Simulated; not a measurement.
**InAsS4: from a guess to a relaxed structure**

Aim: relax a trial structure of InAsS4 and see where it ends.

Program: an electronic-structure code. Level of theory: DFT PBE, scalar-relativistic, plane waves, PAW. These are calculated values, not measurements.

## Step 1: The starting structure

The structure is hexagonal, space group P-6m2 (No. 187). The conventional cell has a = 5.915 Å, b = 5.915 Å, c = 4.798 Å, α = 90.00°, β = 90.00°, γ = 120.00°. In (site symmetry -6m2) has 3 As at 3.42 Å and 15 S at 3.42 to 3.81 Å as nearest neighbours. As (site symmetry -6m2) has 9 S at 2.93 to 3.42 Å and 3 In at 3.42 Å as nearest neighbours. S (site symmetry -6m2) is surrounded by 6 S at 2.96 Å and 3 In at 3.42 Å and 3 As at 3.42 Å. S (site symmetry mm2) has 6 S at 2.92 to 2.99 Å and 2 As at 2.93 Å and 4 In at 3.81 Å as nearest neighbours.

As a file:

```
In As S
1.0
     5.91545    0.00000    0.00000
    -2.95773    5.12293    0.00000
     0.00000    0.00000    4.79772
In As S
1 1 4
Direct
  0.00000 0.00000 0.00000
  0.33333 0.66667 0.00000
  0.66667 0.33333 0.00000
  0.00385 0.50192 0.50000
  0.49808 0.50192 0.50000
  0.49808 0.99615 0.50000
```

The cell is invented: species swapped into a database cell of CeCuPt4 (P-6m2, No. 187), with In on the Ce sites, As on the Cu sites and S on the Pt sites. Its size is a rough estimate.

## Step 2: A first look at the guess

Contents of input.yaml:

```yaml
crystal:
  lattice:
    - [5.91545074, 0.0, 0.0]
    - [-2.95772537, 5.12293062, 0.0]
    - [0.0, 0.0, 4.79771502]
  atoms:
    - { symbol: In, position: [0.0, 0.0, 0.0] }
    - { symbol: As, position: [0.33333333, 0.66666667, 0.0] }
    - { symbol: S, position: [0.66666667, 0.33333333, 0.0] }
    - { symbol: S, position: [0.003846, 0.501923, 0.5] }
    - { symbol: S, position: [0.498077, 0.501923, 0.5] }
    - { symbol: S, position: [0.498077, 0.996154, 0.5] }
basis:
  ecutwfc: 420
kpoints:
  mp_grid: { grid: [3, 3, 4] }
hamiltonian:
  xc: pbe
scf:
  occupations: { method: gaussian, width: 0.1 }
  lower_state_search: "off"
output:
  forces: true
  stress: true
  eigenvalues: true
```

The run is started by

```
$ dft run input.yaml --threads 1 --pin off --max-ram 2560MiB --backend cpu --events-out ev --progress --plain --runs-dir out
```

Standard output (excerpt; [...] marks lines left out):

```text
Warning: RAYON_NUM_THREADS=1 ignored (pool sized by the plan → 1); use --threads N
[...]
Pseudopotentials: kind: paw
Pseudopotential: In, paw, valence charge 13, recommended cutoff 420 eV (normal), In.paw
Pseudopotential: As, paw, valence charge 15, recommended cutoff 420 eV (normal), As.paw
Pseudopotential: S, paw, valence charge 6, recommended cutoff 420 eV (normal), S.paw
Functional definition: PBE
[...]
Crystal: 6 atoms, lattice volume = 145.392 Å³
Basis set: ecut = 420 eV, 2837 PW (Γ), exchange–correlation on 80×80×72 points (8 copies of the dense FFT grid, shifted against one another)
Bands: 32, of which v1, the nominal top of the filled ones, is band 26 counted from 1 (25 counted from 0)
Symmetry: 12 space group operations
Space group: P-6m2 (ITA 187), of the structure as read, at distance tolerance 5.3e-5 Å
k-points: 9 of 36 (time reversal used)
[...]
SCF iter   1: F=—  HF=-14057.704573 eV  |F-HF|=—  |Δ(HF+E_count)|=         —  Δρ=6.88e-3  dr2=1.20e-1  ethr=1.77e-3  ⟨swp⟩=7.7  Hψ=1223  notcnv=0
[...]
SCF iter   8: F=-14057.679764 eV  HF=-14057.679764 eV  |F-HF|=1.35e-8  |Δ(HF+E_count)|=   3.69e-8  Δρ=2.51e-6  dr2=2.06e-8  ethr=1.92e-10  ⟨swp⟩=7.0  Hψ=1034  notcnv=0
[...]
SCF converged after 8 iterations
Free energy (F): -14057.679764 eV
[...]
E sigma→0 (E₀):  -14057.664073 eV
Entropy (-TS):   -0.031382 eV (-5.230 meV/atom)
Fermi energy:    5.877691 eV
[...]
--- Forces (eV/Å), atoms counted from 1 ---
  atom   1  In    -0.00000000    -0.00000000     0.00000000
  atom   2  As    -0.00000000    -0.00000000    -0.00000000
  atom   3  S      0.00000000     0.00000000     0.00000000
  atom   4  S      0.09892208     0.05711269     0.00000000
  atom   5  S     -0.09892208     0.05711269    -0.00000000
  atom   6  S     -0.00000000    -0.11422538    -0.00000000
[...]
--- Stress (GPa, compression-positive) ---
       -4.942840      -0.000000       0.000000
       -0.000000      -4.942840       0.000000
        0.000000       0.000000     -12.217337
  P = ⅓ Tr σ = -7.3677 GPa (-73.677 kbar)
--- Band table (eV; the first three rows and the last of 9) ---
[...]
```

It took 4.4 s on 1 thread of Intel Xeon Platinum 8488C (Sapphire Rapids), shared host; peak memory 0.42 GiB.

Read-out: pressure -7.4 GPa, largest force 0.11 eV/Å, gap on this mesh none (metal). A guess like this is first relaxed loosely on the coarse mesh.

## Step 3: A loose first relaxation

Edit input.yaml of step 2 so:

```diff
@@ -25 +25,6 @@
   eigenvalues: true
+relax:
+  adjacent_minimum: "off"
+  f_tol: 0.04
+  max_steps: 70
+  cell: { stress_tol: 0.4 }
```

The run is started by

```
$ dft run input.yaml --threads 1 --pin off --max-ram 2560MiB --backend cpu --events-out ev --progress --plain --runs-dir out
```

Standard output:

```text
Warning: RAYON_NUM_THREADS=1 ignored (pool sized by the plan → 1); use --threads N
Engine: dft, x86_64-unknown-linux-gnu
Pseudopotentials: kind: paw
Pseudopotential: In, paw, valence charge 13, recommended cutoff 420 eV (normal), In.paw
Pseudopotential: As, paw, valence charge 15, recommended cutoff 420 eV (normal), As.paw
Pseudopotential: S, paw, valence charge 6, recommended cutoff 420 eV (normal), S.paw
Functional definition: PBE
  parameter kappa = 0.804
  parameter beta = 0.06672455060314922
  exchange = pbe_x(kappa = kappa, mu = beta*pi^2/3)
  correlation = pbe_c(beta = beta)
Crystal: 6 atoms, lattice volume = 145.392 Å³
Basis set: ecut = 420 eV, 2837 PW (Γ), exchange–correlation on 80×80×72 points (8 copies of the dense FFT grid, shifted against one another)
Bands: 32, of which v1, the nominal top of the filled ones, is band 26 counted from 1 (25 counted from 0)
Symmetry: 12 space group operations
Space group: P-6m2 (ITA 187), of the structure as read, at distance tolerance 5.3e-5 Å
k-points: 9 of 36 (time reversal used)
Non-local potential: In, projectors of the file, l = 0: 2, l = 1: 2, l = 2: 2, l = 3: 2
Non-local potential: As, projectors of the file, l = 0: 2, l = 1: 2, l = 2: 3, l = 3: 1
Non-local potential: S, projectors of the file, l = 0: 2, l = 1: 2, l = 2: 2
PAW form: soft (Blöchl's): semilocal exchange-correlation on the pseudo side does not see the compensation charge
PAW one-centre angular grid: In, 590 points (default); XC on 64 Gauss nodes
PAW one-centre angular grid: As, 590 points (default); XC on 64 Gauss nodes
PAW one-centre angular grid: S, 110 points (default); XC on 64 Gauss nodes
Initial density: superposition of atomic densities (neutral atoms: chi_scale 0, normalization atom), corrected by the library's trained network
Initial wavefunctions: pseudopotential atomic-orbital guess
Functional: x = pbe(κ = 0.804, μ = 0.2195149727645171), c = pbe(β = 0.06672455060314922)
SCF iter   1: F=—  HF=-14057.704573 eV  |F-HF|=—  |Δ(HF+E_count)|=         —  Δρ=6.88e-3  dr2=1.20e-1  ethr=1.77e-3  ⟨swp⟩=7.7  Hψ=1223  notcnv=0
preconditioner: auto → LDOS  [metal: Δε(μ)=0.058 eV  Ē_g=8.974 eV  σ=0.100 eV  W_gap=0.31  n_scr=26 (ndim 8)  ℏωp=20.0 eV  f_vac=0.011  D(μ)=5.88/eV (n_scr^D=46)  β→1.0]
SCF iter   2: F=—  HF=-14057.683319 eV  |F-HF|=—  |Δ(HF+E_count)|=   2.13e-2  Δρ=2.69e-3  dr2=1.99e-2  ethr=2.32e-4  ⟨swp⟩=2.2  Hψ=472  notcnv=0
SCF iter   3: F=—  HF=-14057.680456 eV  |F-HF|=—  |Δ(HF+E_count)|=   2.86e-3  Δρ=1.21e-3  dr2=5.14e-3  ethr=3.83e-5  ⟨swp⟩=2.0  Hψ=373  notcnv=0
SCF iter   4: F=—  HF=-14057.679960 eV  |F-HF|=—  |Δ(HF+E_count)|=   4.96e-4  Δρ=6.18e-4  dr2=1.67e-3  ethr=9.88e-6  ⟨swp⟩=2.0  Hψ=362  notcnv=0
SCF iter   5: F=—  HF=-14057.679722 eV  |F-HF|=—  |Δ(HF+E_count)|=   2.39e-4  Δρ=1.34e-4  dr2=6.78e-5  ethr=3.22e-6  ⟨swp⟩=2.1  Hψ=346  notcnv=0
SCF iter   6: F=—  HF=-14057.679764 eV  |F-HF|=—  |Δ(HF+E_count)|=   4.23e-5  Δρ=2.73e-5  dr2=1.43e-6  ethr=1.30e-7  ⟨swp⟩=1.9  Hψ=322  notcnv=0
SCF iter   7: F=—  HF=-14057.679764 eV  |F-HF|=—  |Δ(HF+E_count)|=   2.25e-7  Δρ=7.43e-6  dr2=1.73e-7  ethr=2.75e-9  ⟨swp⟩=2.0  Hψ=514  notcnv=0
SCF iter   8: F=-14057.679764 eV  HF=-14057.679764 eV  |F-HF|=1.35e-8  |Δ(HF+E_count)|=   3.69e-8  Δρ=2.51e-6  dr2=2.06e-8  ethr=1.92e-10  ⟨swp⟩=7.0  Hψ=1034  notcnv=0
SCF 1 converged in 8 iterations: F = -14057.679764 eV  dr2 = 2.06e-8
relax step   1: F+E_penalty+E_count = -14057.67976391 eV  Δ(F+E_penalty+E_count) = +0.000e0 eV  max|allowed force component| = 1.142e-1 eV/Å  Δτ_max = 0.0000 Å  P = -7.368 GPa  Ω = 145.392 Å³  (8 SCF iters, dr2 threshold 1.00e-7 eV, accepted)
Crystal: 6 atoms, lattice volume = 133.816 Å³
Basis set: ecut = 420 eV, 2607 PW (Γ), exchange–correlation on 80×80×72 points (8 copies of the dense FFT grid, shifted against one another)
Initial density: handed on by an earlier stage of this run
Initial wavefunctions: those handed on with the density
iter 1 solved again at ethr=6.89e-5 eV; its pass at ethr=3.10e-3 eV (dr2=3.58e-2 eV) is discarded
SCF iter   1: F=—  HF=-14058.291146 eV  |F-HF|=—  |Δ(HF+E_count)|=         —  Δρ=3.29e-3  dr2=3.51e-2  ethr=6.89e-5  ⟨swp⟩=1.0  Hψ=1452  notcnv=0
preconditioner: auto → Kerker (q_TF=auto, 2.331 Å⁻¹)  [metal: Δε(μ)=0.097 eV  Ē_g=9.370 eV  σ=0.100 eV  W_gap=0.49  n_scr=26 (ndim 8)  ℏωp=20.8 eV  f_vac=0.003  D(μ)=5.37/eV (n_scr^D=44)]
SCF iter   2: F=—  HF=-14058.286964 eV  |F-HF|=—  |Δ(HF+E_count)|=   4.18e-3  Δρ=1.87e-3  dr2=1.29e-2  ethr=6.75e-5  ⟨swp⟩=1.0  Hψ=288  notcnv=0
SCF iter   3: F=—  HF=-14058.284425 eV  |F-HF|=—  |Δ(HF+E_count)|=   2.54e-3  Δρ=3.87e-4  dr2=4.60e-4  ethr=2.49e-5  ⟨swp⟩=2.0  Hψ=363  notcnv=0
SCF iter   4: F=—  HF=-14058.284254 eV  |F-HF|=—  |Δ(HF+E_count)|=   1.71e-4  Δρ=1.86e-4  dr2=9.74e-5  ethr=8.85e-7  ⟨swp⟩=2.1  Hψ=488  notcnv=0
SCF iter   5: F=—  HF=-14058.284217 eV  |F-HF|=—  |Δ(HF+E_count)|=   3.74e-5  Δρ=5.80e-5  dr2=1.17e-5  ethr=1.87e-7  ⟨swp⟩=2.0  Hψ=504  notcnv=0
SCF iter   6: F=—  HF=-14058.284215 eV  |F-HF|=—  |Δ(HF+E_count)|=   2.10e-6  Δρ=2.24e-5  dr2=1.64e-6  ethr=2.24e-8  ⟨swp⟩=2.8  Hψ=509  notcnv=0
SCF iter   7: F=-14058.284214 eV  HF=-14058.284214 eV  |F-HF|=1.62e-9  |Δ(HF+E_count)|=   1.87e-7  Δρ=4.45e-6  dr2=6.12e-8  ethr=1.15e-9  ⟨swp⟩=6.4  Hψ=1177  notcnv=0
SCF 2 converged in 7 iterations: F = -14058.284214 eV  dr2 = 6.12e-8
relax step   2: F+E_penalty+E_count = -14058.28421448 eV  Δ(F+E_penalty+E_count) = -6.045e-1 eV  max|allowed force component| = 8.033e-2 eV/Å  Δτ_max = 0.0079 Å  P = -4.940 GPa  Ω = 133.816 Å³  energy of the carried Pulay correction = +1.016e-3 eV  (7 SCF iters, dr2 threshold 6.00e-7 eV, accepted)
Crystal: 6 atoms, lattice volume = 125.629 Å³
Basis set: ecut = 420 eV, 2463 PW (Γ), exchange–correlation on 80×80×72 points (8 copies of the dense FFT grid, shifted against one another)
iter 1 solved again at ethr=7.62e-5 eV; its pass at ethr=3.10e-3 eV (dr2=3.96e-2 eV) is discarded
SCF iter   1: F=—  HF=-14058.674534 eV  |F-HF|=—  |Δ(HF+E_count)|=         —  Δρ=3.30e-3  dr2=3.91e-2  ethr=7.62e-5  ⟨swp⟩=1.6  Hψ=1561  notcnv=0
preconditioner: auto → Resta (q_TF=auto, 2.355 Å⁻¹)  ε∞=5.9  [insulator: Δε(μ)=0.159 eV  Ē_g=9.698 eV  σ=0.100 eV  W_gap=0.54  n_scr=26 (ndim 8)  ℏωp=21.5 eV  f_vac=0.000  D(μ)=5.33/eV (n_scr^D=44)  ε∞_Penn≈5.9]
SCF iter   2: F=—  HF=-14058.668422 eV  |F-HF|=—  |Δ(HF+E_count)|=   6.11e-3  Δρ=1.82e-3  dr2=1.03e-2  ethr=7.52e-5  ⟨swp⟩=1.0  Hψ=288  notcnv=0
SCF iter   3: F=—  HF=-14058.666156 eV  |F-HF|=—  |Δ(HF+E_count)|=   2.27e-3  Δρ=3.41e-4  dr2=2.89e-4  ethr=1.98e-5  ⟨swp⟩=2.2  Hψ=359  notcnv=0
SCF iter   4: F=—  HF=-14058.666008 eV  |F-HF|=—  |Δ(HF+E_count)|=   1.47e-4  Δρ=9.87e-5  dr2=1.59e-5  ethr=5.56e-7  ⟨swp⟩=2.0  Hψ=519  notcnv=0
SCF iter   5: F=—  HF=-14058.665995 eV  |F-HF|=—  |Δ(HF+E_count)|=   1.36e-5  Δρ=4.54e-5  dr2=2.99e-6  ethr=3.06e-8  ⟨swp⟩=2.0  Hψ=518  notcnv=0
SCF iter   6: F=-14058.665995 eV  HF=-14058.665995 eV  |F-HF|=2.90e-9  |Δ(HF+E_count)|=   7.02e-7  Δρ=1.10e-5  dr2=1.92e-7  ethr=1.15e-9  ⟨swp⟩=6.1  Hψ=1240  notcnv=0
SCF 3 converged in 6 iterations: F = -14058.665995 eV  dr2 = 1.92e-7
relax step   3: F+E_penalty+E_count = -14058.66599540 eV  Δ(F+E_penalty+E_count) = -3.818e-1 eV  max|allowed force component| = 5.428e-2 eV/Å  Δτ_max = 0.0255 Å  P = -2.176 GPa  Ω = 125.629 Å³  energy of the carried Pulay correction = +1.787e-3 eV  (6 SCF iters, dr2 threshold 6.00e-7 eV, accepted)
[... from here on, the SCF cycles and remarks between the steps are left out ...]
relax step   4: F+E_penalty+E_count = -14058.81982593 eV  Δ(F+E_penalty+E_count) = -1.538e-1 eV  max|allowed force component| = 2.113e-1 eV/Å  Δτ_max = 0.0198 Å  P = +0.870 GPa  Ω = 120.398 Å³  energy of the carried Pulay correction = +2.304e-3 eV  (7 SCF iters, dr2 threshold 6.00e-7 eV, accepted)
relax step   5: F+E_penalty+E_count = -14059.12512614 eV  Δ(F+E_penalty+E_count) = -3.053e-1 eV  max|allowed force component| = 1.939e-1 eV/Å  Δτ_max = 0.0559 Å  P = +2.975 GPa  Ω = 118.580 Å³  energy of the carried Pulay correction = +2.489e-3 eV  (8 SCF iters, dr2 threshold 6.00e-7 eV, accepted)
relax step   6: F+E_penalty+E_count = -14059.77033682 eV  Δ(F+E_penalty+E_count) = -6.452e-1 eV  max|allowed force component| = 1.737e-2 eV/Å  Δτ_max = 0.0218 Å  P = +3.303 GPa  Ω = 120.104 Å³  energy of the carried Pulay correction = +2.334e-3 eV  (7 SCF iters, dr2 threshold 6.00e-7 eV, accepted)
relax step   7: F+E_penalty+E_count = -14060.16691294 eV  Δ(F+E_penalty+E_count) = -3.966e-1 eV  max|allowed force component| = 1.133e-1 eV/Å  Δτ_max = 0.0144 Å  P = +4.213 GPa  Ω = 121.744 Å³  energy of the carried Pulay correction = +2.169e-3 eV  (7 SCF iters, dr2 threshold 6.00e-7 eV, accepted)
relax step   8: F+E_penalty+E_count = -14060.29636936 eV  Δ(F+E_penalty+E_count) = -1.295e-1 eV  max|allowed force component| = 2.975e-1 eV/Å  Δτ_max = 0.0231 Å  P = -0.808 GPa  Ω = 133.122 Å³  energy of the carried Pulay correction = +1.079e-3 eV  (7 SCF iters, dr2 threshold 6.00e-7 eV, accepted)
relax step   9: F+E_penalty+E_count = -14060.31428231 eV  Δ(F+E_penalty+E_count) = -1.791e-2 eV  max|allowed force component| = 2.043e-1 eV/Å  Δτ_max = 0.0433 Å  P = -0.374 GPa  Ω = 131.722 Å³  energy of the carried Pulay correction = +1.209e-3 eV  (8 SCF iters, dr2 threshold 6.00e-7 eV, accepted)
relax step  10: F+E_penalty+E_count = -14060.32130132 eV  Δ(F+E_penalty+E_count) = -7.019e-3 eV  max|allowed force component| = 3.401e-3 eV/Å  Δτ_max = 0.0163 Å  P = -0.018 GPa  Ω = 131.003 Å³  energy of the carried Pulay correction = +1.275e-3 eV  (6 SCF iters, dr2 threshold 6.00e-7 eV, accepted)
Basis set: ecut = 420 eV, 2555 PW (Γ), exchange–correlation on 90×90×48 points (8 copies of the dense FFT grid, shifted against one another)
Initial wavefunctions: pseudopotential atomic-orbital guess (no wavefunctions were taken with the density)
iter 1 solved again at ethr=1.81e-7 eV; its pass at ethr=3.10e-3 eV (dr2=9.40e-5 eV) is discarded
SCF iter   1: F=—  HF=-14060.329675 eV  |F-HF|=—  |Δ(HF+E_count)|=         —  Δρ=2.47e-4  dr2=9.49e-6  ethr=1.81e-7  ⟨swp⟩=3.0  Hψ=1949  notcnv=0
preconditioner: auto → Kerker (q_TF=auto, 2.339 Å⁻¹)  [metal: Δε(μ)=0.077 eV  Ē_g=10.274 eV  σ=0.100 eV  W_gap=0.39  n_scr=32 (ndim 8)  ℏωp=21.0 eV  f_vac=0.000  D(μ)=4.95/eV (n_scr^D=32)]
SCF iter   2: F=—  HF=-14060.329929 eV  |F-HF|=—  |Δ(HF+E_count)|=   2.54e-4  Δρ=1.31e-4  dr2=2.84e-6  ethr=1.82e-8  ⟨swp⟩=2.0  Hψ=516  notcnv=0
SCF iter   3: F=—  HF=-14060.329943 eV  |F-HF|=—  |Δ(HF+E_count)|=   1.41e-5  Δρ=4.54e-5  dr2=3.90e-7  ethr=5.46e-9  ⟨swp⟩=2.0  Hψ=457  notcnv=0
SCF iter   4: F=—  HF=-14060.329945 eV  |F-HF|=—  |Δ(HF+E_count)|=   2.50e-6  Δρ=4.33e-6  dr2=1.88e-8  ethr=7.49e-10  ⟨swp⟩=2.0  Hψ=525  notcnv=0
SCF iter   5: F=-14060.329945 eV  HF=-14060.329945 eV  |F-HF|=1.11e-9  |Δ(HF+E_count)|=   8.60e-9  Δρ=1.37e-6  dr2=3.39e-9  ethr=7.38e-12  ⟨swp⟩=4.1  Hψ=997  notcnv=0
SCF 11 converged in 5 iterations: F = -14060.329945 eV  dr2 = 3.39e-9
relax step  11: F+E_penalty+E_count = -14060.32994529 eV  Δ(F+E_penalty+E_count) = -8.644e-3 eV  max|allowed force component| = 3.423e-3 eV/Å  Δτ_max = 0.0000 Å  P = +0.108 GPa  Ω = 131.003 Å³  stress off target by 1.97e-1 GPa  SCF on the basis re-selected at this cell (its energy is not comparable with the rows above)  (5 SCF iters)
basis re-selected at this cell: Δ(F+E_penalty+E_count) = -8.644e-3 eV, ΔP = +0.126 GPa vs the last step (what re-selecting the basis moved, of the pressure what is left beyond the Pulay correction that the steps carried, after the strain that the cell walked since its last selection, with what the two solves' SCF thresholds leave and, on support functions, any second-order correction that the steps lacked; it is no measure of the basis error at this ecutwfc). The dense FFT grid was sized anew with the basis: this SCF ran on 45×45×24 points, the steps before it on 40×40×36, so part of this shift can come from that change (see relax.cell in the input reference). This SCF's stress stands 1.97e-1 GPa from its target on what of the cell is left free (relax.cell.stress_tol is 4.00e-1 GPa) and its largest allowed force component is 3.42e-3 eV/Å (relax.f_tol is 4.00e-2 eV/Å): within both
SCF converged after 5 iterations
Free energy (F): -14060.329945 eV
Harris-Foulkes:  -14060.329945 eV  (|F-HF|=1.11e-9)
Internal energy: -14060.305187 eV  (E = F + TS)
E sigma→0 (E₀):  -14060.317566 eV
Entropy (-TS):   -0.024759 eV (-4.126 meV/atom)
Fermi energy:    7.729918 eV
--- Per-component energies (eV) ---
  E_band       = -316.097134
  E_kinetic    = 759.064797
  E_local      = -3799.353657  (includes V_loc(G=0)·N_el)
  E_nonlocal   = -187.369639
  E_hartree    = 1758.444201
  E_xc         = -680.026282
  E_vxc        = -523.850542  (∫ρ·V_xc dr)
  E_paw        = -8384.826014  (= ΣΔE_a)
  E_vpaw       = -81.478398  (= ΣTr[D̂ρ^β])
  E_aug_tail   = 0.000039  (compensation charges beyond the density's cutoff)
  E_ewald      = -3526.238632
  E_smearing   = -0.024759  (= −TS)
  E_closure    = -0.000000  (closes the sum)
  Σ components = -14060.329945   (vs F -14060.329945, Δ=0.00e0)
--- Forces (eV/Å), atoms counted from 1 ---
  atom   1  In     0.00000000    -0.00000000     0.00000000
  atom   2  As     0.00000000    -0.00000000    -0.00000000
  atom   3  S     -0.00000000    -0.00000000    -0.00000000
  atom   4  S      0.00296406     0.00171130    -0.00000000
  atom   5  S     -0.00296406     0.00171130     0.00000000
  atom   6  S      0.00000000    -0.00342260     0.00000000
  max |Σ_I F_I| component: 3.47e-17 eV/Å
--- Stress (GPa, compression-positive) ---
        0.196672      -0.000000      -0.000000
       -0.000000       0.196672      -0.000000
        0.000000      -0.000000      -0.070608
  P = ⅓ Tr σ = 0.1076 GPa (1.076 kbar)
--- Band table (eV; the first three rows and the last of 9) ---
  k-point 0: bands = ["-28.9283", "-28.9204", "-28.9204", "-28.9203", "-28.9203", "-8.4250", "-7.1823", "-7.0848", "-7.0848", "-6.9852", "-6.9852", "-5.7697", "-5.4295", "-5.4295", "-0.4074", "1.7871", "1.7871", "2.4391", "3.5022", "5.1047", "5.1047", "6.3379", "6.3379", "6.3594", "6.5230", "6.9129", "6.9129", "6.9857", "10.8859", "10.8859", "11.3364", "11.4598"]
  k-point 1: bands = ["-28.9233", "-28.9221", "-28.9221", "-28.9201", "-28.9201", "-7.7480", "-7.0740", "-7.0740", "-7.0441", "-7.0354", "-7.0354", "-5.2825", "-4.9991", "-4.9991", "-2.2689", "2.1115", "2.4498", "2.4498", "2.9811", "3.1148", "3.1148", "4.7581", "5.6487", "5.6487", "6.7796", "8.0466", "8.0466", "9.3569", "9.7313", "9.7313", "10.9139", "11.1683"]
  k-point 2: bands = ["-28.9239", "-28.9239", "-28.9199", "-28.9199", "-28.9182", "-7.0848", "-7.0848", "-7.0645", "-7.0645", "-6.9169", "-5.9499", "-5.8437", "-4.4294", "-4.4294", "-3.4742", "-0.2409", "1.2625", "1.2625", "4.2400", "4.2400", "4.6618", "5.1192", "5.1192", "6.2424", "6.5949", "6.5949", "7.0712", "7.2779", "7.3807", "10.0816", "10.0816", "11.3339"]
  k-point 8: bands = ["-28.9239", "-28.9239", "-28.9199", "-28.9199", "-28.9182", "-7.0898", "-7.0894", "-7.0657", "-7.0646", "-6.9123", "-5.7796", "-5.3774", "-5.2863", "-4.4459", "-3.6769", "1.0979", "1.6455", "2.0639", "2.7194", "2.8409", "4.5196", "4.8325", "5.5066", "5.6266", "5.8671", "5.9801", "8.3663", "8.7808", "9.5418", "9.8407", "10.3149", "10.7604"]
--- Relaxed structure (10 steps of the walk, 10 accepted, 1 SCFs on fresh bases) ---
  F+E_penalty+E_count = -14060.32994529 eV   max|allowed force component| = 3.423e-3 eV/Å   (the final SCF, on the basis selected at the relaxed cell)
  cell:  # Å, volume = 131.0028 Å³
    - [6.695689275180649, 4.331193918426905e-17, 1.8041588787506293e-17]
    - [-3.3478446375903244, 5.798637008153456, -9.020794393753142e-18]
    - [1.4632596107790123e-17, 4.685940223817404e-33, 3.37411179659686]
  atoms:
    - { symbol: In, position: [2.746615580733504e-19, -5.079290367323941e-19, -4.107073377278654e-35] }
    - { symbol: As, position: [0.3333333333333333, 0.6666666666666666, -3.027633942152931e-34] }
    - { symbol: S, position: [0.6666666666666666, 0.3333333333333333, 7.703719777548943e-34] }
    - { symbol: S, position: [-0.0003278230862263376, 0.4998360884568868, 0.5] }
    - { symbol: S, position: [0.5001639115431131, 0.4998360884568868, 0.5] }
    - { symbol: S, position: [0.500163911543113, 1.000327823086226, 0.5] }
```

It took 44 s on 1 thread of Intel Xeon Platinum 8488C (Sapphire Rapids), shared host; peak memory 0.46 GiB.

Step by step:

```
step  E - E(step 1) (eV/cell)  largest force component (eV/Å)  pressure (GPa)  volume (Å³)
   1                   0.0000                          0.1142           -7.37       145.39
   2                  -0.6044                          0.0803           -4.94       133.82
   3                  -0.9862                          0.0543           -2.18       125.63
   4                  -1.1401                          0.2113            0.87       120.40
   5                  -1.4454                          0.1939            2.98       118.58
   6                  -2.0906                          0.0174            3.30       120.10
   7                  -2.4871                          0.1133            4.21       121.74
   8                  -2.6166                          0.2975           -0.81       133.12
   9                  -2.6345                          0.2043           -0.37       131.72
  10                  -2.6415                          0.0034           -0.02       131.00
  11                  -2.6502                          0.0034            0.11       131.00
```

Step 1 is the start. Step 11 repeats the geometry before it on a plane-wave basis chosen anew for that cell, so its energy need not be comparable with the rows above.

|  | before | after | change |
| --- | --- | --- | --- |
| a (Å) | 5.915 | 6.696 | +13.2 % |
| b (Å) | 5.915 | 6.696 | +13.2 % |
| c (Å) | 4.798 | 3.374 | -29.7 % |
| volume (Å³/atom) | 24.23 | 21.83 | -9.9 % |
| shortest distance (Å) | 2.924 | 2.564 | -12.3 % |
| space group (0.01 Å) | P-6m2 | P-6m2 | same |

Forces and stress were held to the start's 12 operations: a distortion of lower symmetry was not tested.

(Part 1 of 2 ends here.)
